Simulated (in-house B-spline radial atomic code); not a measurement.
**Bh⁵⁴⁺: excited configurations**

Wanted: excitation energies of Bh⁵⁴⁺ as differences of total energies (ΔSCF).

Program: in-house B-spline radial atomic code version 1. Level of theory: non-relativistic Hartree-Fock, average of configuration, point nucleus, basis-set limit. These are calculated values, not measurements, unless marked.

### 1 The system

```
element       : bohrium (Z = 107)
charge        : +54
electrons     : 53
configuration : [Kr] 4d10 4f7
Hamiltonian   : non-relativistic
nucleus       : point
```

Outer shells as boxes (Hund's rule):

[Kr] 4d10 4f7
```
[Kr] core
4d [↑↓][↑↓][↑↓][↑↓][↑↓]
4f [↑ ][↑ ][↑ ][↑ ][↑ ][↑ ][↑ ]
```

The boxes draw the filling by Hund's rule, which heavy ions in jj coupling don't follow; these runs average over all states of the configuration.

The configuration is taken from the isoelectronic series, and need not be the lowest at this charge.

Settings, as recorded:

```ini
Z = 107
electrons = 53.0
configuration = [Kr] 4d10 4f7
hamiltonian = nr
method = hf
spin_polarised = False
```

The reference is known from an earlier run: -34774.135197 hartree in all. Up to eight levels, counted from the top:

```csv
orbital,occupation,energy (eV),<r> (bohr)
2p,6,-26760.3,0.04947
3s,2,-9151.67,0.1434
3p,6,-8799.64,0.1355
3d,10,-8154.81,0.1167
4s,2,-4105.71,0.2861
4p,6,-3932.93,0.2821
4d,10,-3615.72,0.2710
4f,7,-3211.19,0.2451
```

### 2 Configuration [Kr] 4d8 4f7 6s1 6g1

Settings, as recorded:

```ini
Z = 107
electrons = 53.0
configuration = [Kr] 4d8 4f7 6s1 6g1
hamiltonian = nr
method = hf
spin_polarised = False
```

Results of the run (chosen fields of its result record, rounded):

```text
status: converged
iterations: 8
energy [hartree]: {"total": -34606.2325067, "kinetic": 34606.2324437, "nuclear": -76587.9331205, "coulomb": 7803.334117, "exact_exchange": -427.865946862}
orbitals [hartree, bohr; first row names the columns]:
  - ["name", "occ", "eps", "<r>"]
  - ["1s", 2.0, -5180.0426, 0.014117]
  - ["2s", 2.0, -1014.3393, 0.058701]
  - ["2p", 6.0, -988.34224, 0.049453]
  - ["3s", 2.0, -340.40442, 0.14316]
  - ["3p", 6.0, -327.52371, 0.13528]
  - ["3d", 10.0, -303.9628, 0.11665]
  - ["4s", 2.0, -153.67381, 0.28447]
  - ["4p", 6.0, -147.27374, 0.28044]
  - ["4d", 8.0, -135.92372, 0.26878]
  - ["4f", 7.0, -121.2051, 0.24263]
  - ["6s", 1.0, -55.342077, 0.75178]
  - ["6g", 1.0, -44.210378, 0.74545]
sum_r [bohr^k]: {"-1": 715.7751, "1": 10.3043, "2": 3.455845}
energy_minus_base [hartree]: 167.902691
```

It took 0.12 s on 1 thread, shared host.

energy_minus_base is the energy less that of the reference run.

### 3 All configurations in order

| net move | configuration | energy above the reference (eV) | largest <r> (bohr) |
| --- | --- | --- | --- |
| 2×4d → 6g, 6s | [Kr] 4d8 4f7 6s1 6g1 | 4568.86 | 0.752 |

The promotion costs 4568.86 eV. 1 of them lies more than 2 % above the ionisation threshold that Koopmans' theorem gives (3211.19 eV), where such states can decay by emitting an electron. These are averages over configurations, without correlation, not spectroscopic levels.
